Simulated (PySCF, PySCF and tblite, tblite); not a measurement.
# PhCHFCOOEt (C10H11FO2): conformers and averaged spectra, part 4 of 4

PySCF and tblite. Atoms count from 0. Earlier steps stand in the parts before.

## Step 16: Shieldings, conformer 5: mPW1PW91/6-31G*

The job: settings as JSON, then the geometry in Å.

```
{"job": {"xc": "mPW1PW91", "basis": "6-31G*", "kind": "nmr", "pop": false}, "charge": 0, "multiplicity": 1}
C     -3.511356    -0.054109     0.863783
C     -2.821517    -0.365900    -0.450310
O     -1.705857     0.522457    -0.597664
C     -0.809040     0.203355    -1.528013
O     -0.879559    -0.743027    -2.258245
C      0.360715     1.190161    -1.470407
F      0.954302     1.267537    -2.705064
C      1.318497     0.667387    -0.428281
C      1.175816     1.049035     0.899192
C      2.032528     0.539642     1.858468
C      3.031084    -0.350160     1.497536
C      3.168061    -0.735774     0.174998
C      2.309657    -0.235177    -0.788029
H     -3.857211     0.975843     0.870063
H     -2.822120    -0.195918     1.691864
H     -4.362929    -0.715525     0.992864
H     -2.454157    -1.397147    -0.479266
H     -3.497187    -0.217855    -1.299620
H     -0.006353     2.192146    -1.221214
H      0.394405     1.741083     1.176864
H      1.922263     0.839799     2.889934
H      3.700680    -0.743314     2.247911
H      3.941898    -1.432818    -0.109121
H      2.405644    -0.532924    -1.820686
```

What it wrote:

```text
coarse grid: 20944 points
cycle   1  E = -637.6994933378  dE =  2.325e+00  |g| = 1.058e+00  |ddm| = 4.872e+00
cycle   2  E = -637.2232985613  dE =  4.762e-01  |g| = 1.917e+00  |ddm| = 2.238e+00
cycle   3  E = -637.8998561443  dE = -6.766e-01  |g| = 3.212e-01  |ddm| = 1.613e+00
cycle   4  E = -637.9194533559  dE = -1.960e-02  |g| = 1.081e-01  |ddm| = 3.360e-01
cycle   5  E = -637.9214547771  dE = -2.001e-03  |g| = 3.080e-02  |ddm| = 8.920e-02
cycle   6  E = -637.9216665264  dE = -2.117e-04  |g| = 6.363e-03  |ddm| = 3.240e-02
cycle   7  E = -637.9216743000  dE = -7.774e-06  |g| = 2.755e-03  |ddm| = 8.354e-03
final grid: 205192 points
cycle   8  E = -637.8200161669  dE = -3.964e-05  |g| = 1.084e-02  |ddm| = 3.622e-02
cycle   9  E = -637.8199800060  dE =  3.616e-05  |g| = 1.690e-02  |ddm| = 2.508e-02
cycle  10  E = -637.8200429305  dE = -6.292e-05  |g| = 2.558e-03  |ddm| = 1.573e-02
cycle  11  E = -637.8200443966  dE = -1.466e-06  |g| = 4.731e-04  |ddm| = 2.350e-03
cycle  12  E = -637.8200444324  dE = -3.578e-08  |g| = 2.062e-04  |ddm| = 5.089e-04
cycle  13  E = -637.8200444409  dE = -8.492e-09  |g| = 6.140e-05  |ddm| = 2.235e-04
cycle  14  E = -637.8200444418  dE = -8.531e-10  |g| = 2.053e-05  |ddm| = 7.888e-05
converged SCF energy = -637.8200444418

GIAO shielding tensors (ppm)
atom      isotropic    diamagn.    paramagn.     s11        s22        s33       span
  0 C      181.013     249.411     -68.398    167.809    181.192    194.039     26.230
  1 C      136.044     240.883    -104.838    111.149    123.168    173.816     62.667
  2 O      154.299     401.710    -247.411      1.185    214.845    246.867    245.682
  3 C       34.724     253.187    -218.463    -54.437     72.111     86.499    140.936
  4 O      -43.669     399.893    -443.562   -291.201   -178.516    338.710    629.912
  5 C      105.932     251.375    -145.444     82.573     92.558    142.664     60.091
  6 F      402.957     466.173     -63.216    376.374    412.209    420.287     43.913
  7 C       65.034     256.523    -191.488    -20.211     42.049    173.266    193.477
  8 C       75.853     263.833    -187.980    -16.329     61.770    182.119    198.449
  9 C       74.194     258.159    -183.965    -21.764     58.062    186.285    208.050
 10 C       73.696     256.515    -182.819    -22.210     56.418    186.881    209.092
 11 C       73.113     257.260    -184.147    -23.334     55.797    186.875    210.209
 12 C       75.738     260.689    -184.951    -19.066     53.713    192.567    211.633
 13 H       30.989      30.161       0.828     27.550     29.193     36.224      8.674
 14 H       31.247      32.010      -0.762     26.815     30.721     36.207      9.392
 15 H       31.477      29.191       2.286     27.294     28.867     38.271     10.978
 16 H       28.071      31.306      -3.235     23.333     29.283     31.596      8.263
 17 H       28.435      29.188      -0.753     23.272     28.495     33.538     10.266
 18 H       26.411      31.686      -5.275     22.794     26.696     29.744      6.950
 19 H       25.048      35.219     -10.171     21.702     24.122     29.321      7.620
 20 H       25.037      29.980      -4.943     21.425     25.510     28.175      6.750
 21 H       25.015      26.851      -1.836     21.454     25.906     27.684      6.230
 22 H       24.896      27.708      -2.812     21.183     25.568     27.938      6.755
 23 H       24.525      32.062      -7.537     20.242     23.380     29.953      9.711
```

Run time: 73 s. Hardware: 1 thread of Arm Neoverse N1, shared host; peak memory 1 GiB.

In short: HOMO -7.03 eV, LUMO -0.39 eV; dipole 3.37 D.

## Step 17: Single-point energy, conformer 5: PBE0/def2-SVP

The job, as its differences from that of step 16:

```diff
@@ -1,2 +1,2 @@
-{"job": {"xc": "mPW1PW91", "basis": "6-31G*", "kind": "nmr", "pop": false}, "charge": 0, "multiplicity": 1}
+{"job": {"xc": "PBE0", "basis": "def2-SVP", "kind": "sp"}, "charge": 0, "multiplicity": 1}
 C     -3.511356    -0.054109     0.863783
```

What it wrote:

```text
coarse grid: 20944 points
cycle   1  E = -636.4968919569  dE =  2.209e+00  |g| = 1.017e+00  |ddm| = 5.709e+00
cycle   2  E = -636.0270333734  dE =  4.699e-01  |g| = 1.883e+00  |ddm| = 2.588e+00
cycle   3  E = -636.6827945611  dE = -6.558e-01  |g| = 3.077e-01  |ddm| = 1.848e+00
cycle   4  E = -636.7003982420  dE = -1.760e-02  |g| = 1.068e-01  |ddm| = 3.515e-01
cycle   5  E = -636.7023667701  dE = -1.969e-03  |g| = 2.819e-02  |ddm| = 9.327e-02
cycle   6  E = -636.7025445853  dE = -1.778e-04  |g| = 6.440e-03  |ddm| = 3.505e-02
cycle   7  E = -636.7025525736  dE = -7.988e-06  |g| = 2.704e-03  |ddm| = 9.458e-03
final grid: 205192 points
cycle   8  E = -636.8057019027  dE = -3.751e-05  |g| = 1.418e-02  |ddm| = 5.462e-02
cycle   9  E = -636.8056405424  dE =  6.136e-05  |g| = 2.234e-02  |ddm| = 3.470e-02
cycle  10  E = -636.8057444594  dE = -1.039e-04  |g| = 3.140e-03  |ddm| = 2.184e-02
cycle  11  E = -636.8057466073  dE = -2.148e-06  |g| = 5.505e-04  |ddm| = 3.082e-03
cycle  12  E = -636.8057466591  dE = -5.184e-08  |g| = 2.067e-04  |ddm| = 6.166e-04
cycle  13  E = -636.8057466677  dE = -8.559e-09  |g| = 6.412e-05  |ddm| = 2.684e-04
cycle  14  E = -636.8057466686  dE = -9.488e-10  |g| = 2.364e-05  |ddm| = 9.891e-05
converged SCF energy = -636.8057466686
```

Run time: 44 s. Hardware: 1 thread of Arm Neoverse N1, shared host; peak memory 0.92 GiB.

This run: HOMO -7.25 eV, LUMO -0.64 eV; dipole 3.42 D.

## Step 18: Shieldings, conformer 6: mPW1PW91/6-31G*

The job: settings as JSON, then the geometry in Å.

```
{"job": {"xc": "mPW1PW91", "basis": "6-31G*", "kind": "nmr", "pop": false}, "charge": 0, "multiplicity": 1}
C      3.997756    -0.103774     0.126499
C      2.669678    -0.638253     0.640543
O      1.608105    -0.381753    -0.287338
C      1.046536     0.825976    -0.241133
O      1.357650     1.709283     0.504534
C     -0.114441     0.883735    -1.238437
F     -0.310613     2.182491    -1.635631
C     -1.326463     0.331967    -0.529315
C     -1.584223    -1.032208    -0.560923
C     -2.671986    -1.544177     0.123172
C     -3.504850    -0.698743     0.837920
C     -3.245134     0.660633     0.872171
C     -2.153693     1.177697     0.196410
H      4.224550    -0.531070    -0.847212
H      4.788677    -0.366800     0.822798
H      3.953234     0.978679     0.036764
H      2.692633    -1.724648     0.744740
H      2.417553    -0.174675     1.599468
H      0.132927     0.302112    -2.133522
H     -0.930868    -1.687962    -1.117435
H     -2.871762    -2.605098     0.095666
H     -4.355194    -1.100670     1.368426
H     -3.890721     1.321743     1.430585
H     -1.941088     2.235278     0.221072
```

What it wrote:

```text
coarse grid: 20944 points
cycle   1  E = -637.6997161955  dE =  2.322e+00  |g| = 1.055e+00  |ddm| = 4.873e+00
cycle   2  E = -637.2256878058  dE =  4.740e-01  |g| = 1.913e+00  |ddm| = 2.236e+00
cycle   3  E = -637.8988427948  dE = -6.732e-01  |g| = 3.237e-01  |ddm| = 1.619e+00
cycle   4  E = -637.9187871364  dE = -1.994e-02  |g| = 1.076e-01  |ddm| = 3.360e-01
cycle   5  E = -637.9207607434  dE = -1.974e-03  |g| = 3.128e-02  |ddm| = 8.952e-02
cycle   6  E = -637.9209789291  dE = -2.182e-04  |g| = 6.443e-03  |ddm| = 3.272e-02
cycle   7  E = -637.9209869498  dE = -8.021e-06  |g| = 2.783e-03  |ddm| = 8.441e-03
final grid: 205192 points
cycle   8  E = -637.8201374193  dE = -3.797e-05  |g| = 1.113e-02  |ddm| = 3.386e-02
cycle   9  E = -637.8201005215  dE =  3.690e-05  |g| = 1.720e-02  |ddm| = 2.568e-02
cycle  10  E = -637.8201657092  dE = -6.519e-05  |g| = 2.638e-03  |ddm| = 1.603e-02
cycle  11  E = -637.8201672771  dE = -1.568e-06  |g| = 4.930e-04  |ddm| = 2.467e-03
cycle  12  E = -637.8201673162  dE = -3.915e-08  |g| = 2.129e-04  |ddm| = 5.238e-04
cycle  13  E = -637.8201673253  dE = -9.082e-09  |g| = 5.855e-05  |ddm| = 2.246e-04
cycle  14  E = -637.8201673261  dE = -7.556e-10  |g| = 2.116e-05  |ddm| = 7.687e-05
converged SCF energy = -637.8201673261

GIAO shielding tensors (ppm)
atom      isotropic    diamagn.    paramagn.     s11        s22        s33       span
  0 C      180.041     247.877     -67.836    162.470    182.404    195.249     32.780
  1 C      136.096     242.599    -106.503     97.825    133.744    176.720     78.895
  2 O      154.344     401.567    -247.223      8.075    209.122    245.836    237.761
  3 C       34.551     254.304    -219.753    -54.704     72.158     86.198    140.902
  4 O      -36.694     400.541    -437.235   -284.257   -171.703    345.880    630.137
  5 C      105.794     251.117    -145.324     82.695     92.441    142.245     59.551
  6 F      403.509     468.032     -64.524    376.386    413.614    420.525     44.139
  7 C       65.176     256.435    -191.259    -20.002     42.441    173.089    193.091
  8 C       75.796     263.849    -188.053    -16.473     61.577    182.282    198.755
  9 C       74.157     257.567    -183.410    -21.752     57.944    186.280    208.032
 10 C       73.688     255.828    -182.140    -22.170     56.375    186.860    209.030
 11 C       73.140     256.937    -183.797    -23.386     55.967    186.837    210.223
 12 C       75.960     261.018    -185.059    -18.815     54.067    192.627    211.441
 13 H       31.227      29.139       2.088     27.464     29.652     36.565      9.102
 14 H       31.642      28.095       3.547     27.822     28.558     38.547     10.725
 15 H       30.660      28.759       1.901     25.687     31.370     34.922      9.235
 16 H       28.683      31.594      -2.911     23.012     29.756     33.281     10.270
 17 H       27.711      31.563      -3.853     23.364     28.490     31.278      7.914
 18 H       26.423      32.313      -5.890     23.074     26.602     29.592      6.518
 19 H       25.057      35.169     -10.112     21.456     24.109     29.606      8.150
 20 H       25.039      29.294      -4.255     21.387     25.578     28.152      6.765
 21 H       25.020      25.944      -0.924     21.457     25.928     27.674      6.216
 22 H       24.900      27.442      -2.542     21.187     25.535     27.979      6.792
 23 H       24.549      32.714      -8.165     20.260     23.351     30.036      9.776
```

It took 73 s on 1 thread of Arm Neoverse N1, shared host; peak memory 1 GiB.

This run: HOMO -7.03 eV, LUMO -0.39 eV; dipole 3.08 D.

## Step 19: Single-point energy, conformer 6: PBE0/def2-SVP

The job, as its differences from that of step 18:

```diff
@@ -1,2 +1,2 @@
-{"job": {"xc": "mPW1PW91", "basis": "6-31G*", "kind": "nmr", "pop": false}, "charge": 0, "multiplicity": 1}
+{"job": {"xc": "PBE0", "basis": "def2-SVP", "kind": "sp"}, "charge": 0, "multiplicity": 1}
 C      3.997756    -0.103774     0.126499
```

What it wrote:

```text
coarse grid: 20944 points
cycle   1  E = -636.4975692032  dE =  2.206e+00  |g| = 1.015e+00  |ddm| = 5.710e+00
cycle   2  E = -636.0309224523  dE =  4.666e-01  |g| = 1.877e+00  |ddm| = 2.569e+00
cycle   3  E = -636.6820812327  dE = -6.512e-01  |g| = 3.095e-01  |ddm| = 1.837e+00
cycle   4  E = -636.6999343196  dE = -1.785e-02  |g| = 1.064e-01  |ddm| = 3.529e-01
cycle   5  E = -636.7018768469  dE = -1.943e-03  |g| = 2.860e-02  |ddm| = 9.295e-02
cycle   6  E = -636.7020598090  dE = -1.830e-04  |g| = 6.527e-03  |ddm| = 3.528e-02
cycle   7  E = -636.7020680748  dE = -8.266e-06  |g| = 2.722e-03  |ddm| = 9.604e-03
final grid: 205192 points
cycle   8  E = -636.8058965325  dE = -3.729e-05  |g| = 1.436e-02  |ddm| = 5.187e-02
cycle   9  E = -636.8058342293  dE =  6.230e-05  |g| = 2.258e-02  |ddm| = 3.515e-02
cycle  10  E = -636.8059403968  dE = -1.062e-04  |g| = 3.169e-03  |ddm| = 2.206e-02
cycle  11  E = -636.8059425952  dE = -2.198e-06  |g| = 5.700e-04  |ddm| = 3.167e-03
cycle  12  E = -636.8059426506  dE = -5.541e-08  |g| = 2.168e-04  |ddm| = 6.408e-04
cycle  13  E = -636.8059426600  dE = -9.443e-09  |g| = 6.155e-05  |ddm| = 2.715e-04
cycle  14  E = -636.8059426609  dE = -8.652e-10  |g| = 2.386e-05  |ddm| = 9.617e-05
converged SCF energy = -636.8059426609
```

Run time: 42 s. Hardware: 1 thread of Arm Neoverse N1, shared host; peak memory 0.91 GiB.

In short: HOMO -7.24 eV, LUMO -0.63 eV; dipole 3.15 D.

## Step 20: Boltzmann average: properties at mPW1PW91/6-31G*

The job: settings as JSON, then the geometry in Å.

```
{"job": {"study": "conf", "smiles": "CCOC(=O)[C@H](F)c1ccccc1", "search": {"seed": 7564, "n_embed": 200, "ff_keep": 26, "window": 3.0, "nmax": 10, "temps": [250, 273.15, 298.15, 323.15, 373.15], "t_ref": 298.15, "order": 0.002}, "level": {"nmr": {"xc": "mPW1PW91", "basis": "6-31G*"}, "sp": {"xc": "PBE0", "basis": "def2-SVP"}}, "kind": "conf"}, "charge": 0, "multiplicity": 1}
C      2.685459     0.446800     1.198421
C      2.819003    -0.727316     0.240471
O      1.546471    -1.093193    -0.306485
C      1.105986    -0.373121    -1.338301
O      1.714657     0.497181    -1.890342
C     -0.329861    -0.791514    -1.666156
F     -0.615496    -0.478128    -2.970288
C     -1.214459    -0.036272    -0.704713
C     -1.518042    -0.585826     0.533898
C     -2.284711     0.129857     1.435812
C     -2.749730     1.392547     1.106004
C     -2.443689     1.941154    -0.127698
C     -1.671127     1.233011    -1.031527
H      2.355939     1.331650     0.659480
H      3.647552     0.652572     1.658319
H      1.959752     0.218078     1.975338
H      3.497672    -0.476218    -0.580583
H      3.170291    -1.622671     0.756223
H     -0.440308    -1.876182    -1.557750
H     -1.150017    -1.568821     0.788604
H     -2.522182    -0.300166     2.397533
H     -3.349643     1.947810     1.811645
H     -2.802038     2.926067    -0.386821
H     -1.423213     1.654418    -1.993527
```

What it wrote:

```text
conformer  sym    E(xTB)   E(DFT)   G(298.15 K)  weight  dipole/D
    1     C1      0.000    0.213    0.200   0.1623    1.683
    2     C1      0.147    0.405    0.394   0.1169    1.305
    3     C1      0.676    0.709    0.260   0.1466    1.464
    4     C1      0.655    0.000    0.000   0.2273    3.341
    5     C1      1.355    0.620    0.009   0.2239    3.415
    6     C1      0.861    0.383    0.364   0.1229    3.150

mean shielding (ppm) by class
class atoms           250 K   273.15 K   298.15 K   323.15 K   373.15 K
  0 C  0            180.807    180.798     180.79    180.784    180.775
  1 C  1            136.361    136.354    136.348    136.343    136.336
  2 O  2             154.54    154.496    154.458    154.427    154.377
  3 C  3             34.291     34.282     34.273     34.266     34.256
  4 O  4             -37.04    -37.104    -37.163    -37.214    -37.295
  5 C  5            105.548     105.54    105.533    105.527    105.519
  6 F  6            404.867    404.904    404.938    404.967    405.013
  7 C  7             65.036      65.04     65.044     65.048     65.053
  8 C  8,12          76.038     76.048     76.058     76.065     76.078
  9 C  9,11          73.658     73.659     73.659     73.659     73.659
 10 C  10            73.747      73.75     73.752     73.755     73.758
 11 H  13,14,15      31.367     31.359     31.352     31.347     31.338
 12 H  16            27.949     27.953     27.956     27.958     27.961
 13 H  17            28.312     28.313     28.315     28.317      28.32
 14 H  18            26.379     26.378     26.377     26.376     26.375
 15 H  19,23         24.781     24.782     24.782     24.782     24.782
 16 H  20,22         24.962     24.962     24.962     24.962     24.962
 17 H  21            25.016     25.017     25.017     25.017     25.017
```

The search (ETKDG, MMFF94s, GFN2-xTB) embedded 200 structures, kept 6 distinct ones after the force field and 6 after xTB; 6 were carried on (window 3.0 kcal/mol at the search's own energies). Energies: PBE0/def2-SVP with D3(BJ).

The conformers at 298 K:

| no. | group | mirror pair | ΔE xTB | ΔE DFT | ΔG | weight (%) | μ (D) | C0–C1–O2–C3 (°) | C1–O2–C3–O4 (°) | O2–C3–C5–F6 (°) | F6–C5–C7–C8 (°) | A, B, C (GHz) |
| --- | --- | --- | --- | --- | --- | --- | --- | --- | --- | --- | --- | --- |
| 1 | C1 | no | 0.00 | 0.21 | 0.20 | 16.2 | 1.68 | -83 | -2 | 30 | 156 | 1.21, 0.55, 0.50 |
| 2 | C1 | no | 0.15 | 0.41 | 0.39 | 11.7 | 1.30 | 84 | 2 | 30 | 161 | 1.59, 0.45, 0.44 |
| 3 | C1 | no | 0.68 | 0.71 | 0.26 | 14.7 | 1.46 | 157 | 1 | 28 | 163 | 1.40, 0.46, 0.45 |
| 4 | C1 | no | 0.66 | 0.00 | 0.00 | 22.7 | 3.34 | 82 | 4 | -157 | 152 | 1.12, 0.61, 0.48 |
| 5 | C1 | no | 1.35 | 0.62 | 0.01 | 22.4 | 3.42 | 165 | 2 | -154 | 151 | 1.14, 0.55, 0.43 |
| 6 | C1 | no | 0.86 | 0.38 | 0.36 | 12.3 | 3.15 | -83 | 0 | -154 | 152 | 1.45, 0.49, 0.42 |

Energies in kcal/mol. ΔG holds xTB vibrations and rotation, symmetry numbers and mirror pairs.

Weights (%) by temperature:

| no. | 250 K | 273 K | 298 K | 323 K | 373 K |
| --- | --- | --- | --- | --- | --- |
| 4 | 25.6 | 24.1 | 22.7 | 21.6 | 20.0 |
| 5 | 21.0 | 21.7 | 22.4 | 23.0 | 23.8 |
| 1 | 16.7 | 16.5 | 16.2 | 16.0 | 15.6 |
| 3 | 13.2 | 14.0 | 14.7 | 15.3 | 16.3 |
| 6 | 12.2 | 12.2 | 12.3 | 12.3 | 12.3 |
| 2 | 11.3 | 11.5 | 11.7 | 11.8 | 12.0 |

Other ways of weighting, at the same temperature:

| scheme | 4 | 5 | 1 | 3 | 6 | 2 | mean μ (D) |
| --- | --- | --- | --- | --- | --- | --- | --- |
| DFT free energy | 23 | 22 | 16 | 15 | 12 | 12 | 2.55 |
| DFT energy, symmetry counted | 30 | 10 | 21 | 9 | 16 | 15 | 2.50 |
| DFT energy alone | 30 | 10 | 21 | 9 | 16 | 15 | 2.50 |
| xTB energy, symmetry counted | 12 | 4 | 36 | 12 | 8 | 28 | 1.94 |
| xTB free energy | 10 | 8 | 30 | 20 | 7 | 24 | 1.97 |
| lowest conformer only | 100 | 0 | 0 | 0 | 0 | 0 | 3.34 |
| equal weights | 17 | 17 | 17 | 17 | 17 | 17 | 2.39 |
| conformers found from three starts alone | 0 | 0 | 0 | 56 | 0 | 44 | 1.39 |

Shifts against references run at the same level (¹³C TMS 196.0, ¹⁷O H2O 325.1, ¹⁹F CFCl3 193.8, ¹H TMS 32.45 ppm of shielding), by class of atoms, at 298 K:

| atoms | environment | no. 4 | no. 5 | no. 1 | average |
| --- | --- | --- | --- | --- | --- |
| C3 | ester carbonyl carbon | 161.2 | 161.2 | 162.1 | 161.7 |
| C7 | substituted aromatic carbon | 131.0 | 130.9 | 131.2 | 130.9 |
| C9, C11 | aromatic CH | 122.3 | 122.3 | 122.3 | 122.3 |
| C10 | aromatic CH | 122.3 | 122.3 | 122.3 | 122.2 |
| C8, C12 | aromatic CH | 120.3 | 120.2 | 119.8 | 119.9 |
| C5 | sp3 CH bonded to F, α to a carbonyl | 89.8 | 90.0 | 91.3 | 90.4 |
| C1 | sp3 CH2 bonded to O | 59.3 | 59.9 | 59.4 | 59.6 |
| C0 | methyl carbon | 14.7 | 14.9 | 14.9 | 15.2 |
| H19, H23 | hydrogen on an aromatic CH | 7.68 | 7.66 | 7.67 | 7.67 |
| H20, H22 | hydrogen on an aromatic CH | 7.49 | 7.48 | 7.49 | 7.49 |
| H21 | hydrogen on an aromatic CH | 7.44 | 7.43 | 7.44 | 7.43 |
| H18 | hydrogen on an sp3 CH bonded to F, α to a carbonyl | 6.03 | 6.04 | 6.07 | 6.07 |
| H16 | hydrogen on an sp3 CH2 bonded to O | 4.98 | 4.38 | 3.93 | 4.49 |
| H17 | hydrogen on an sp3 CH2 bonded to O | 3.79 | 4.01 | 4.94 | 4.13 |
| H13, H14, H15 | hydrogen on a methyl carbon | 0.82 | 1.21 | 0.90 | 1.10 |
| O4 | ester carbonyl oxygen | 361.1 | 368.7 | 358.8 | 362.2 |
| O2 | ester alkoxy oxygen | 168.8 | 170.8 | 170.3 | 170.6 |
| F6 | fluorine on an sp3 carbon | -210.2 | -209.1 | -210.6 | -211.1 |

Effective distances for nuclear Overhauser effects, ⟨r⁻⁶⟩^(−1/6) over all pairs of two classes (Å): H16···H17 1.79; H20···H21 2.47; H13···H17 2.61; H13···H16 2.62; H18···H19 2.76; H19···H20 2.76.

## Step 21: What came out

This closing draws on all 4 parts.

```
                             quantity                                                    value
                           conformers      6; the first in weight is no. 4 (C1), 23 % at 298 K
              root-mean-square dipole                                                   2.71 D
averaged ¹³C shifts (mPW1PW91/6-31G*)  161.7, 130.9, 122.3, 122.2, 119.9, 90.4, 59.6, 15.2 ppm
 averaged ¹H shifts (mPW1PW91/6-31G*)             7.67, 7.49, 7.43, 6.07, 4.49, 4.13, 1.10 ppm
averaged ¹⁹F shifts (mPW1PW91/6-31G*)                                               -211.1 ppm
```

At 298 K conformer 4 holds 23 % of the ensemble (26 % at 250 K, 20 % at 373 K). xTB puts no. 1 lowest, DFT no. 4. Among conformers over 5 %, H17 differs by 1.26 ppm, while the average moves by 0.01 ppm from 250 to 373 K.
